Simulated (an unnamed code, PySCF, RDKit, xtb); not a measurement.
# C3H11NTi: which of the isomers drawn lies lowest?

A sample of isomers of C3H11NTi is drawn. Aim: find which of them has the lowest free energy at 298.15 K, then its properties. The sample is small against all isomers, and the most stable one of this formula need not be in it. One structure proposed beforehand is put among the starts (marked given), to see whether the search confirms or beats it.

The funnel: GFN2-xTB relaxations, single points with a density functional, relaxations at PBE0-D4/def2-SVP, harmonic vibrations (at GFN2-xTB), and a last energy at a higher level. All values are calculated.

1 further run of the same task is left out (set aside as unsound or not needed).

## 1. Drawing up candidates

Isomers were drawn by moving bonds and hydrogen atoms under normal valences; this is a sample, not all of them. O–O, O–halogen and N–halogen bonds and N–N–N chains are not drawn. That gives 1 candidate.

| label | SMILES | spin |
| --- | --- | --- |
| c695 | [CH3][Ti]([CH3])([CH3])[NH2] | singlet |

Candidates are built by distance geometry, with a force field where one applies, in up to four conformers (letters a to d). 6 more come from a given structure, shaken or with two atoms exchanged.

## 2. Search with GFN2-xTB

All 8 starts are relaxed the same way. One of them, c656 (given structure with two atoms exchanged), in full:

start.xyz

```xyz
16
c656
C     -0.792600     0.303800    -1.798800
C      2.061000     0.289100     0.077200
C     -0.814000     1.527400     1.384200
N     -0.485700    -1.834200     0.895800
Ti    -0.043100     0.094900     0.159600
H     -1.838100     0.846600    -1.745600
H     -0.131800     0.990200    -2.403300
H     -0.901700    -0.626200    -2.303800
H      2.545300    -0.254200     0.980600
H      2.471600    -0.126200    -0.843100
H      2.361000     1.359400     0.186200
H      0.169000    -2.128900     1.717300
H     -0.555800    -2.553800     0.054900
H     -1.616600    -1.808100     1.325200
H     -0.604200     2.441300     0.964100
H     -1.847300     1.456100     1.393700
```

Launch:

```sh
xtb start.xyz --gfn 2 --opt
```

Output, cut to the lines that bear on the results:

```text
* xtb version 6.7.1
[...]
          :  # basis functions                  37          :
[...]
          :  # electrons                        32          :
[...]
          :  Hamiltonian                  GFN2-xTB          :
[...]
          :  net charge                          0          :
          :  unpaired electrons                  0          :
[...]
   *** convergence criteria satisfied after 17 iterations ***
[...]
   *** GEOMETRY OPTIMIZATION CONVERGED AFTER 37 ITERATIONS ***
[...]
   *** convergence criteria satisfied after 3 iterations ***
[...]
         ::                     SUMMARY                     ::
         :::::::::::::::::::::::::::::::::::::::::::::::::::::
         :: total energy             -16.393754824027 Eh    ::
         :: gradient norm              0.000897691510 Eh/a0 ::
         :: HOMO-LUMO gap              0.966528513216 eV    ::
         ::.................................................::
         :: SCC energy               -16.607880003646 Eh    ::
         :: -> isotropic ES            0.036911315406 Eh    ::
         :: -> anisotropic ES          0.014277157766 Eh    ::
         :: -> anisotropic XC          0.002275558748 Eh    ::
         :: -> dispersion             -0.007508551257 Eh    ::
         :: repulsion energy           0.214125179619 Eh    ::
         :: add. restraining           0.000000000000 Eh    ::
         :: total charge              -0.000000000373 e     ::
         :::::::::::::::::::::::::::::::::::::::::::::::::::::
[...]
        16        2.0000           -0.2686320              -7.3098 (HOMO)
        17                         -0.2331128              -6.3433 (LUMO)
[...]
          | TOTAL ENERGY              -16.393754824027 Eh   |
          | GRADIENT NORM               0.000897691510 Eh/α |
          | HOMO-LUMO GAP               0.966528513216 eV   |
           -------------------------------------------------
[...]
```

## 3. What the search left

8 of the 8 relaxations converged; 3 ended on a minimum already found. 5 distinct structures remain:

| label | start | SMILES after | spin | energy (kcal/mol) |
| --- | --- | --- | --- | --- |
| c289 | altered | [CH3][C]1([CH3])[NH2][TiH3]1 ‡ | singlet | 0.0 |
| c091 | altered | [CH3][TiH2][N]([CH3])[CH3] ‡ | singlet | 12.4 |
| c695a | given | [CH3][Ti]([CH3])([CH3])[NH2] | singlet | 71.8 |
| c265 | altered | [CH2][Ti]([CH3])([CH3])[NH3] ‡ | singlet | 128.8 |
| c097 | altered | [CH2][TiH]([CH3])([CH3])[NH2] ‡ | triplet | 147.1 |

‡ marks the bonded skeleton alone, with all bonds drawn single: no Lewis structure was assigned that passes a check against the bond lengths.

GFN2-xTB has no spin polarisation, so it can't rank spin states and is rough for open shells.

## 4. Single points on the low minima

A choice of the minima (the low ones first, few conformers of a pattern, up to a cap) and the lowest that fell apart get a single point at r2SCAN-D4/def2-SVP on the tight-binding geometry, and one at HF/STO-3G for comparison. The lowest singlets are also tried as triplets at the same geometry (label ending in t). The first, c695a:

input.yaml

```yaml
crystal:
  periodic: [false, false, false]
  atoms:
    - {symbol: C, position_ang: [-0.794062, 0.328782, -1.771653]}
    - {symbol: C, position_ang: [1.992881, 0.247798, 0.038391]}
    - {symbol: C, position_ang: [-0.603410, -1.732762, 0.832735]}
    - {symbol: N, position_ang: [-0.777698, 1.512566, 1.237180]}
    - {symbol: Ti, position_ang: [-0.078939, 0.166388, 0.173423]}
    - {symbol: H, position_ang: [-1.893799, 0.320790, -1.810940]}
    - {symbol: H, position_ang: [-0.450434, 1.255212, -2.256755]}
    - {symbol: H, position_ang: [-0.431374, -0.520093, -2.375655]}
    - {symbol: H, position_ang: [2.480269, 0.063771, 1.008140]}
    - {symbol: H, position_ang: [2.359510, -0.512104, -0.671163]}
    - {symbol: H, position_ang: [2.329058, 1.232694, -0.323679]}
    - {symbol: H, position_ang: [-0.272269, -1.920076, 1.865763]}
    - {symbol: H, position_ang: [-0.146793, -2.502370, 0.189328]}
    - {symbol: H, position_ang: [-1.695644, -1.874223, 0.799920]}
    - {symbol: H, position_ang: [-0.400273, 2.457735, 1.326563]}
    - {symbol: H, position_ang: [-1.640024, 1.453093, 1.782603]}
basis:
  gaussian:
    orbitals: def2-SVP
hamiltonian:
  xc: r2scan
  dispersion: d4
scf:
  lower_state_search: off
output:
  orbitals: {seedname: orbitals}
```

Launch:

```sh
dft run input.yaml --threads 2 --pin off --max-ram 6090MiB --events-out events.jsonl --progress --plain --runs-dir runs
```

Output, cut to the lines that bear on the results:

```text
Warning: RAYON_NUM_THREADS=2 ignored (pool sized by the plan → 2); use --threads N
Functional definition: r2SCAN
  name "r2SCAN"
[...]
1664 factors; their error is unknown
[...]
mean field -27886.03695680 eV, -1024.7929563278 hartree, gradient 2.8e-6 eV, S^2 0.000000; 0 other end points of the search recorded, 0 dependent functions left out
reference -27886.03697277 eV, -1024.7929569145 hartree; 29, 29 occupied and 113, 113 virtual orbitals, 1664 factors
Total energy: -27886.12486201 eV, -1024.7961867845 hartree
Checks for a lower state left out: stability, starts, cluster_reference, orbital_swaps, neighbouring_geometries, increment
```

It took 4.8 s on 2 threads of Arm Neoverse V2, shared host; peak memory 0.19 GiB.

Relative energies in kcal/mol, each column from its lowest structure that stays in one piece:

| label | SMILES | spin | GFN2-xTB | HF/STO-3G | r2SCAN-D4/def2-SVP |
| --- | --- | --- | --- | --- | --- |
| c695a | [CH3][Ti]([CH3])([CH3])[NH2] | singlet | 71.8 | 0.0 | 0.0 |
| c091 | [CH3][TiH2][N]([CH3])[CH3] ‡ | singlet | 12.4 | 32.1 | 35.6 |
| c265 | [CH2][Ti]([CH3])([CH3])[NH3] ‡ | singlet | 128.8 | 106.1 | 40.9 |
| c289 | [CH3][C]1([CH3])[NH2][TiH3]1 ‡ | singlet | 0.0 | 56.3 | 56.1 |
| c265t | [CH2][Ti]([CH3])([CH3])[NH3] ‡ | triplet | – | – | 75.2 |
| c695at | [CH3][Ti]([CH3])([CH3])[NH2] | triplet | – | – | 75.8 |
| c091t | [CH3][TiH2][N]([CH3])[CH3] ‡ | triplet | – | – | 103.3 |

‡ marks the bonded skeleton alone, with all bonds drawn single: no Lewis structure was assigned that passes a check against the bond lengths.

[end of part 1 of 4]
